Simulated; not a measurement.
# Te4Mo2 sheet: single point, part 2 of 2

Aim: for Te4Mo2 sheet, 2 runs in a chain (single point).

DFT LDA, spin-orbit coupling, plane waves, PAW, and further levels as typed in the inputs.

### 3 Single point: r2SCAN with spin-orbit coupling

Contents of input.yaml:

```yaml
crystal:
  lattice:
    - [3.52, 0.0, 0.0]
    - [-1.76, 3.0484094213, 0.0]
    - [0.0, 0.0, 28.82]
  atoms:
    - { symbol: Te, position: [0.6666666667, 0.3333333333, 0.3122831367] }
    - { symbol: Mo, position: [0.3333333333, 0.6666666667, 0.3750867453] }
    - { symbol: Te, position: [0.6666666667, 0.3333333333, 0.4378903539] }
    - { symbol: Te, position: [0.3333333333, 0.6666666667, 0.5621096461] }
    - { symbol: Mo, position: [0.6666666667, 0.3333333333, 0.6249132547] }
    - { symbol: Te, position: [0.3333333333, 0.6666666667, 0.6877168633] }
  periodic: [true, true, false]
scf:
  occupations: { method: gaussian, width: 0.01 }
  n_extra_bands: 8
output:
  eigenvalues: true
  eigenstates:
    kpoints: [[0.333333, 0.333333, 0.0], [0.0, 0.0, 0.0]]
    top_band: c4
    e_range: [-2, 2]
kpoints:
  mp_grid: { grid: [12, 12, 1] }
hamiltonian:
  xc: r2scan
  pseudopotentials: { kind: paw_fr }
magnetization:
  noncollinear: true
  spin_orbit: true
```

Started as:

```sh
$ dft run input.yaml --threads 4 --pin off --max-ram 12288MiB --backend cpu --events-out ev --progress --plain --runs-dir out
```

The log of the run:

```text
Warning: crystal.periodic: the lattice vector that does not repeat stood 0.000° off the slab's normal, 28.820 Å along it as the deck builds it. The run solves the slab on a vector along the normal, 45.440 Å long, with every atom where it was (on the deck's vector they left 18.00 Å outside them, and the widest stretch free of ions among them is 3.58 Å). A fractional position that the run reports is one of the run's cell, which starts as this one, and not of the deck's: it goes into a deck with that cell's vectors. The slab on that cell runs as it stands in a deck that lists each atom with its symbol and moment, types crystal.periodic and leaves out crystal.checkpoint, crystal.saddle_side, crystal.structure_sha256, crystal.space_group, crystal.setting, crystal.reduce_to_primitive, crystal.supercell, crystal.defects and each atom's wyckoff. Where those keys changed the vectors of the plane, lay the indices of each lattice_plane and lattice_line anew on these rows. Along the normal they count this vector already. An outside_sphere can name other atoms there (type this run's as sites). In the order of the run's atom list the slab is: crystal.lattice: [[3.52, 0.0, 0.0], [-1.76, 3.0484094213, 0.0], [0.0, -0.0, 45.44000000122401]]; position: [0.6666666667000001, 0.33333333330000003, 0.19806338026962084]; position: [0.3333333333, 0.6666666667, 0.23789612674416405]; position: [0.6666666667000001, 0.33333333330000003, 0.27772887321870726]; position: [0.3333333333, 0.6666666667, 0.35651408451068717]; position: [0.6666666667000001, 0.33333333330000003, 0.39634683098523044]; position: [0.3333333333, 0.6666666667, 0.4361795774597737];
Warning: RAYON_NUM_THREADS=4 ignored (pool sized by the plan → 4); use --threads N
crystal.periodic: the lattice vector that does not repeat stood 0.000° off the slab's normal, 28.820 Å along it as the deck builds it. The run solves the slab on a vector along the normal, 45.440 Å long, with every atom where it was (on the deck's vector they left 18.00 Å outside them, and the widest stretch free of ions among them is 3.58 Å). A fractional position that the run reports is one of the run's cell, which starts as this one, and not of the deck's: it goes into a deck with that cell's vectors. The slab on that cell runs as it stands in a deck that lists each atom with its symbol and moment, types crystal.periodic and leaves out crystal.checkpoint, crystal.saddle_side, crystal.structure_sha256, crystal.space_group, crystal.setting, crystal.reduce_to_primitive, crystal.supercell, crystal.defects and each atom's wyckoff. Where those keys changed the vectors of the plane, lay the indices of each lattice_plane and lattice_line anew on these rows. Along the normal they count this vector already. An outside_sphere can name other atoms there (type this run's as sites). In the order of the run's atom list the slab is: crystal.lattice: [[3.52, 0.0, 0.0], [-1.76, 3.0484094213, 0.0], [0.0, -0.0, 45.44000000122401]]; position: [0.6666666667000001, 0.33333333330000003, 0.19806338026962084]; position: [0.3333333333, 0.6666666667, 0.23789612674416405]; position: [0.6666666667000001, 0.33333333330000003, 0.27772887321870726]; position: [0.3333333333, 0.6666666667, 0.35651408451068717]; position: [0.6666666667000001, 0.33333333330000003, 0.39634683098523044]; position: [0.3333333333, 0.6666666667, 0.4361795774597737];
scf.n_extra_bands = 8 over 92 filled bands (N_el = 92.0): the run solves 100 bands
Engine: dft, x86_64-unknown-linux-gnu
Pseudopotentials: kind: paw_fr
Pseudopotential: Te, paw_fr, valence charge 16, recommended cutoff 500 eV (meta_gga), Te.paw#standard-fr
Pseudopotential: Mo, paw_fr, valence charge 14, recommended cutoff 500 eV (meta_gga), Mo.paw#standard-fr
Functional definition: r2SCAN
  parameter k0 = 0.174
  parameter k1 = 0.065
  parameter a1 = 4.9479
  exchange = r2scan_x(k0 = k0, k1 = k1, a1 = a1)
  correlation = r2scan_c
non-collinear run that drives no moment, with spin-orbit: no starting moment large enough to seed its density (crystal.atoms[].spin), no starting occupations that ask for one, no magnetisation constraint and no magnetic field, so the semilocal B_xc is pinned to zero
Crystal: 6 atoms, lattice volume = 487.589 Å³
Basis set: ecut = 500 eV, 12333 PW (Γ), exchange–correlation on 108×108×1440 points (64 copies of the dense FFT grid, shifted against one another)
Bands: 100, of which v1, the nominal top of the filled ones, is band 92 counted from 1 (91 counted from 0)
Symmetry: 12 space group operations + 12 with time reversal
Magnetic group: BNS 164.86 (UNI 1316), of the structure as read, at distance tolerance 7.9e-5 Å
k-points: 19 of 144
Projection manifold: j_resolved (fully-relativistic pseudo-atomic orbitals)
Non-local potential: Te, projectors of the file, l = 0: 2, l = 1: 4, l = 2: 4, l = 3: 4
Non-local potential: Mo, projectors of the file, l = 0: 3, l = 1: 4, l = 2: 4, l = 3: 2
PAW form: soft (Blöchl's): semilocal exchange-correlation on the pseudo side does not see the compensation charge
PAW frozen core: Te, regenerated for the run's functional (the file was generated under x = pbe(κ = 0.804, μ = 0.2195149727645171), c = pbe(β = 0.06672455060314922))
PAW frozen core: Mo, regenerated for the run's functional (the file was generated under x = pbe(κ = 0.804, μ = 0.2195149727645171), c = pbe(β = 0.06672455060314922))
PAW one-centre angular grid: Te, 590 points (default); XC on 224 Gauss nodes
PAW one-centre angular grid: Mo, 590 points (default); XC on 224 Gauss nodes
Initial density: superposition of atomic densities (neutral atoms: chi_scale 0, normalization atom)
Initial wavefunctions: pseudopotential atomic-orbital guess
Functional: x = r2scan, c = r2scan; τ floored in thin density (d = 2e-4 eV/Å³)
SCF iter   1: F=—  HF=-37860.121357 eV  |F-HF|=—  |Δ(HF+E_count)|=         —  Δρ=2.86e-2  dr2=5.54e0  dr2_τ=6.43e-2  dr2_m=0.00e0 (ungated)  ethr=3.10e-3  |M|=0.00e0 ∫|m|=0.00e0 μB  |m|>n=0.0e0 m-floor=0.0e0 τ_xc=0.0e0  β_m=0.30  ⟨swp⟩=10.5  Hψ=6492  notcnv=0
preconditioner: auto → Resta (q_TF=auto, 2.066 Å⁻¹)  ε∞=3.2  [insulator: Δε(μ)=1.094 eV  Ē_g=6.839 eV  σ=0.010 eV  W_gap=1.00  n_scr=46 (ndim 8)  ℏωp=10.1 eV  f_vac=0.672  D(μ)=0.00/eV (n_scr^D=0)  ε∞_Penn≈3.2  vacuum switching on, ρ_ref=3.4e-3 e/Å³]
spin=Noncollinear: Resta preconditioning applied to the charge; magnetization (m_x, m_y, m_z) channels mix plain (no charge-response kernel on spin).
SCF iter   2: F=—  HF=-37859.319136 eV  |F-HF|=—  |Δ(HF+E_count)|=   8.02e-1  Δρ=1.25e-2  dr2=1.53e0  dr2_τ=4.25e-2  dr2_m=0.00e0 (ungated)  ethr=3.10e-3  |M|=0.00e0 ∫|m|=0.00e0 μB  |m|>n=0.0e0 m-floor=0.0e0 τ_xc=0.0e0  β_m=0.35  ⟨swp⟩=3.5  Hψ=1901  notcnv=0  defer=60
SCF iter   3: F=—  HF=-37859.172237 eV  |F-HF|=—  |Δ(HF+E_count)|=   1.47e-1  Δρ=9.07e-3  dr2=4.67e-1  dr2_τ=2.54e-3  dr2_m=0.00e0 (ungated)  ethr=1.66e-3  |M|=0.00e0 ∫|m|=0.00e0 μB  |m|>n=0.0e0 m-floor=0.0e0 τ_xc=0.0e0  β_m=0.57  ⟨swp⟩=3.3  Hψ=1584  notcnv=0  defer=60
SCF iter   4: F=—  HF=-37859.153739 eV  |F-HF|=—  |Δ(HF+E_count)|=   1.85e-2  Δρ=2.23e-3  dr2=3.47e-2  dr2_τ=4.24e-4  dr2_m=0.00e0 (ungated)  ethr=5.08e-4  |M|=0.00e0 ∫|m|=0.00e0 μB  |m|>n=0.0e0 m-floor=0.0e0 τ_xc=0.0e0  β_m=0.71  ⟨swp⟩=3.5  Hψ=2085  notcnv=0  defer=60
SCF iter   5: F=—  HF=-37859.158492 eV  |F-HF|=—  |Δ(HF+E_count)|=   4.75e-3  Δρ=7.17e-4  dr2=1.07e-2  dr2_τ=6.32e-5  dr2_m=0.00e0 (ungated)  ethr=3.77e-5  |M|=0.00e0 ∫|m|=0.00e0 μB  |m|>n=0.0e0 m-floor=0.0e0 τ_xc=0.0e0  β_m=0.70  ⟨swp⟩=4.6  Hψ=1782  notcnv=0  defer=60
SCF iter   6: F=—  HF=-37859.158365 eV  |F-HF|=—  |Δ(HF+E_count)|=   1.27e-4  Δρ=3.21e-4  dr2=4.71e-3  dr2_τ=6.57e-6  dr2_m=0.00e0 (ungated)  ethr=1.16e-5  |M|=0.00e0 ∫|m|=0.00e0 μB  |m|>n=0.0e0 m-floor=0.0e0 τ_xc=0.0e0  β_m=0.61  ⟨swp⟩=4.1  Hψ=1600  notcnv=0  defer=60
SCF iter   7: F=—  HF=-37859.158272 eV  |F-HF|=—  |Δ(HF+E_count)|=   9.32e-5  Δρ=1.10e-4  dr2=1.30e-4  dr2_τ=2.13e-6  dr2_m=0.00e0 (ungated)  ethr=5.12e-6  |M|=0.00e0 ∫|m|=0.00e0 μB  |m|>n=0.0e0 m-floor=0.0e0 τ_xc=0.0e0  β_m=0.72  ⟨swp⟩=3.2  Hψ=1540  notcnv=0  defer=60
SCF iter   8: F=—  HF=-37859.158370 eV  |F-HF|=—  |Δ(HF+E_count)|=   9.80e-5  Δρ=4.27e-5  dr2=1.03e-4  dr2_τ=1.93e-7  dr2_m=0.00e0 (ungated)  ethr=1.41e-7  |M|=0.00e0 ∫|m|=0.00e0 μB  |m|>n=0.0e0 m-floor=0.0e0 τ_xc=0.0e0  β_m=0.82  ⟨swp⟩=4.1  Hψ=1942  notcnv=0  defer=60
SCF iter   9: F=—  HF=-37859.158391 eV  |F-HF|=—  |Δ(HF+E_count)|=   2.08e-5  Δρ=1.38e-5  dr2=4.19e-6  dr2_τ=2.87e-8  dr2_m=0.00e0 (ungated)  ethr=1.12e-7  |M|=0.00e0 ∫|m|=0.00e0 μB  |m|>n=0.0e0 m-floor=0.0e0 τ_xc=0.0e0  β_m=0.91  ⟨swp⟩=2.7  Hψ=1329  notcnv=0  defer=60
SCF iter  10: F=—  HF=-37859.158446 eV  |F-HF|=—  |Δ(HF+E_count)|=   5.50e-5  Δρ=2.54e-6  dr2=1.20e-7  dr2_τ=6.15e-10  dr2_m=0.00e0 (ungated)  ethr=4.55e-9  |M|=0.00e0 ∫|m|=0.00e0 μB  |m|>n=0.0e0 m-floor=0.0e0 τ_xc=0.0e0  β_m=0.90  ⟨swp⟩=3.4  Hψ=1999  notcnv=0  defer=60
SCF iter  11: F=-37859.158446 eV  HF=-37859.158446 eV  |F-HF|=5.36e-9  |Δ(HF+E_count)|=   1.66e-7  Δρ=1.09e-6  dr2=1.63e-8  dr2_τ=1.03e-10  dr2_m=0.00e0 (ungated)  ethr=1.09e-10  |M|=0.00e0 ∫|m|=0.00e0 μB  |m|>n=0.0e0 m-floor=0.0e0 τ_xc=0.0e0  ⟨swp⟩=14.6  Hψ=4487  notcnv=0
SCF 1 converged in 11 iterations: F = -37859.158446 eV  dr2 = 1.63e-8
NSCF: frozen V_eff on 2 k-points
SCF converged after 11 iterations
Magnetization: |M| = 0.0000 μB,  M = (+0.0000, +0.0000, +0.0000) μB
Absolute magnetization: 0.0000 μB (∫|m|)
  site 0: m = (+0.0000, +0.0000, +0.0000) μB, |m| = 0.0000 μB  (R = 1.12 Å)
  site 1: m = (+0.0000, +0.0000, +0.0000) μB, |m| = 0.0000 μB  (R = 1.12 Å)
  site 2: m = (+0.0000, +0.0000, +0.0000) μB, |m| = 0.0000 μB  (R = 1.12 Å)
  site 3: m = (+0.0000, +0.0000, +0.0000) μB, |m| = 0.0000 μB  (R = 1.12 Å)
  site 4: m = (+0.0000, +0.0000, +0.0000) μB, |m| = 0.0000 μB  (R = 1.12 Å)
  site 5: m = (+0.0000, +0.0000, +0.0000) μB, |m| = 0.0000 μB  (R = 1.12 Å)
Free energy (F): -37859.158446 eV
Harris-Foulkes:  -37859.158446 eV  (|F-HF|=5.36e-9)
Internal energy: -37859.158446 eV  (E = F + TS)
E sigma→0 (E₀):  -37859.158446 eV
Fermi energy:    -4.315049 eV
--- Per-component energies (eV) ---
  E_band       = -2799.816292
  E_kinetic    = 1606.400926
  E_local      = -494747.450769  (includes V_loc(G=0)·N_el)
  E_nonlocal   = -952.389224
  E_hartree    = 247025.639071
  E_xc         = -819.044054
  E_vxc        = -960.678806  (∫ρ·V_xc dr)
  E_paw        = -25126.113263  (= ΣΔE_a)
  E_vpaw       = -1858.334989  (= ΣTr[D̂ρ^β])
  E_aug_tail   = -0.000146  (compensation charges beyond the density's cutoff)
  E_vtau       = 61.339334  (kinetic-family band-sum trace: ∫τ·v_τ [+ j·A + Jᵃ·Aᵃ] dr)
  E_ewald      = 235153.051143
  E_core_change = 0.747870  (= ΣΔE_core)
  E_smearing   = -0.000000  (= −TS)
  E_closure    = -0.000000  (closes the sum)
  Σ components = -37859.158446   (vs F -37859.158446, Δ=0.00e0)
--- Band table (eV; the first three rows and the last of 19) ---
  k-point 0: bands = ["-67.6067", "-67.6067", "-67.6067", "-67.6067", "-43.2430", "-43.2430", "-43.2430", "-43.2430", "-43.2379", "-43.2379", "-43.2379", "-43.2379", "-43.1914", "-43.1914", "-43.1909", "-43.1909", "-43.1747", "-43.1747", "-43.1745", "-43.1745", "-42.6553", "-42.6553", "-42.6552", "-42.6552", "-41.7890", "-41.7890", "-41.7889", "-41.7889", "-41.7794", "-41.7794", "-41.7794", "-41.7794", "-41.7493", "-41.7493", "-41.7489", "-41.7489", "-41.7315", "-41.7315", "-41.7313", "-41.7313", "-41.7094", "-41.7094", "-41.7086", "-41.7086", "-41.6967", "-41.6967", "-41.6964", "-41.6964", "-40.2238", "-40.2238", "-40.2238", "-40.2238", "-40.1204", "-40.1204", "-40.1204", "-40.1204", "-18.2623", "-18.2623", "-18.1435", "-18.1435", "-17.2784", "-17.2784", "-17.0948", "-17.0948", "-10.5885", "-10.5885", "-10.0441", "-10.0441", "-7.5328", "-7.5328", "-6.8812", "-6.8812", "-6.7178", "-6.7178", "-6.7059", "-6.7059", "-6.7013", "-6.7013", "-6.3346", "-6.3346", "-6.1145", "-6.1145", "-6.0708", "-6.0708", "-5.8011", "-5.8011", "-5.7899", "-5.7899", "-5.6083", "-5.6083", "-5.0548", "-5.0548", "-2.0823", "-2.0823", "-2.0313", "-2.0313", "-1.7637", "-1.7637", "-1.6660", "-1.6660"]
  k-point 1: bands = ["-67.6060", "-67.6060", "-67.6060", "-67.6060", "-43.2425", "-43.2425", "-43.2425", "-43.2425", "-43.2378", "-43.2378", "-43.2378", "-43.2378", "-43.1908", "-43.1908", "-43.1901", "-43.1901", "-43.1752", "-43.1752", "-43.1747", "-43.1747", "-42.6596", "-42.6596", "-42.6595", "-42.6595", "-41.7895", "-41.7895", "-41.7892", "-41.7892", "-41.7789", "-41.7789", "-41.7785", "-41.7785", "-41.7482", "-41.7482", "-41.7479", "-41.7479", "-41.7310", "-41.7310", "-41.7308", "-41.7308", "-41.7097", "-41.7097", "-41.7070", "-41.7070", "-41.6969", "-41.6969", "-41.6944", "-41.6944", "-40.2231", "-40.2231", "-40.2231", "-40.2231", "-40.1270", "-40.1270", "-40.1270", "-40.1270", "-18.1592", "-18.1592", "-18.0408", "-18.0408", "-17.2047", "-17.2047", "-17.0246", "-17.0246", "-10.4790", "-10.4790", "-9.9371", "-9.9371", "-7.6226", "-7.6226", "-7.0497", "-7.0497", "-6.9325", "-6.9325", "-6.7579", "-6.7579", "-6.6373", "-6.6373", "-6.5687", "-6.5687", "-6.1684", "-6.1684", "-6.1249", "-6.1249", "-5.8600", "-5.8600", "-5.7625", "-5.7625", "-5.5760", "-5.5760", "-5.0798", "-5.0798", "-2.2562", "-2.2562", "-2.2196", "-2.2196", "-2.1026", "-2.1026", "-2.0476", "-2.0476"]
  k-point 2: bands = ["-67.6041", "-67.6041", "-67.6041", "-67.6041", "-43.2411", "-43.2411", "-43.2411", "-43.2411", "-43.2375", "-43.2375", "-43.2374", "-43.2374", "-43.1890", "-43.1890", "-43.1879", "-43.1879", "-43.1764", "-43.1764", "-43.1753", "-43.1753", "-42.6713", "-42.6713", "-42.6712", "-42.6712", "-41.7899", "-41.7899", "-41.7893", "-41.7893", "-41.7773", "-41.7773", "-41.7768", "-41.7768", "-41.7464", "-41.7464", "-41.7461", "-41.7461", "-41.7295", "-41.7295", "-41.7290", "-41.7290", "-41.7092", "-41.7092", "-41.7044", "-41.7044", "-41.6952", "-41.6952", "-41.6909", "-41.6909", "-40.2220", "-40.2220", "-40.2220", "-40.2220", "-40.1437", "-40.1437", "-40.1437", "-40.1437", "-17.8590", "-17.8590", "-17.7424", "-17.7424", "-16.9904", "-16.9904", "-16.8211", "-16.8211", "-10.1756", "-10.1756", "-9.6468", "-9.6468", "-7.8929", "-7.8929", "-7.6075", "-7.6075", "-7.5130", "-7.5130", "-7.2640", "-7.2640", "-6.4765", "-6.4765", "-6.4556", "-6.4556", "-6.4173", "-6.4173", "-6.3988", "-6.3988", "-6.0400", "-6.0400", "-5.8022", "-5.8022", "-5.6173", "-5.6173", "-5.3059", "-5.3059", "-2.9075", "-2.9075", "-2.8027", "-2.8027", "-2.6271", "-2.6271", "-2.5145", "-2.5145"]
  k-point 18: bands = ["-67.5951", "-67.5951", "-67.5951", "-67.5951", "-43.2468", "-43.2468", "-43.2368", "-43.2368", "-43.2286", "-43.2286", "-43.2279", "-43.2279", "-43.1905", "-43.1905", "-43.1829", "-43.1829", "-43.1740", "-43.1740", "-43.1697", "-43.1697", "-42.7307", "-42.7307", "-42.7244", "-42.7244", "-41.7773", "-41.7773", "-41.7764", "-41.7764", "-41.7746", "-41.7746", "-41.7737", "-41.7737", "-41.7596", "-41.7596", "-41.7346", "-41.7346", "-41.7339", "-41.7339", "-41.7123", "-41.7123", "-41.7051", "-41.7051", "-41.6961", "-41.6961", "-41.6826", "-41.6826", "-41.6764", "-41.6764", "-40.2536", "-40.2536", "-40.2154", "-40.2154", "-40.2088", "-40.2088", "-40.1973", "-40.1973", "-15.7181", "-15.7181", "-15.6812", "-15.6812", "-15.4851", "-15.4851", "-15.4818", "-15.4818", "-9.9682", "-9.9682", "-9.8647", "-9.8647", "-9.6308", "-9.6308", "-9.5072", "-9.5072", "-9.2007", "-9.2007", "-8.8705", "-8.8705", "-8.6190", "-8.6190", "-8.2285", "-8.2285", "-7.9598", "-7.9598", "-7.8765", "-7.8765", "-6.9344", "-6.9344", "-6.8935", "-6.8935", "-5.0979", "-5.0979", "-4.8623", "-4.8623", "-3.7678", "-3.7678", "-3.7314", "-3.7314", "-3.2279", "-3.2279", "-2.8189", "-2.8189"]
  the weakly bound empty levels are not read free of the cell's end (spinor_tau)
```

Run time: 3.4 min. Hardware: 4 threads of Intel Xeon Platinum 8259CL at 2.50GHz (Skylake/Cascade Lake), shared host; peak memory 5.4 GiB.

### 4 Results

The summary covers parts 1 to 2.

```
step                            level  energy (eV)  gap on the mesh (eV)     time
   2     LDA with spin-orbit coupling   -37008.682                  0.98  2.2 min
   3  r2SCAN with spin-orbit coupling   -37859.158                  1.09  3.4 min
```

Totals of different systems or levels have different zeros; only balanced differences at one level mean anything.

What this shows: The rows set the runs side by side; convergence of the settings was not tested in this session.

The gaps are Kohn-Sham values of a semilocal functional, not quasiparticle or optical gaps. Such gaps usually fall short of the measured ones.
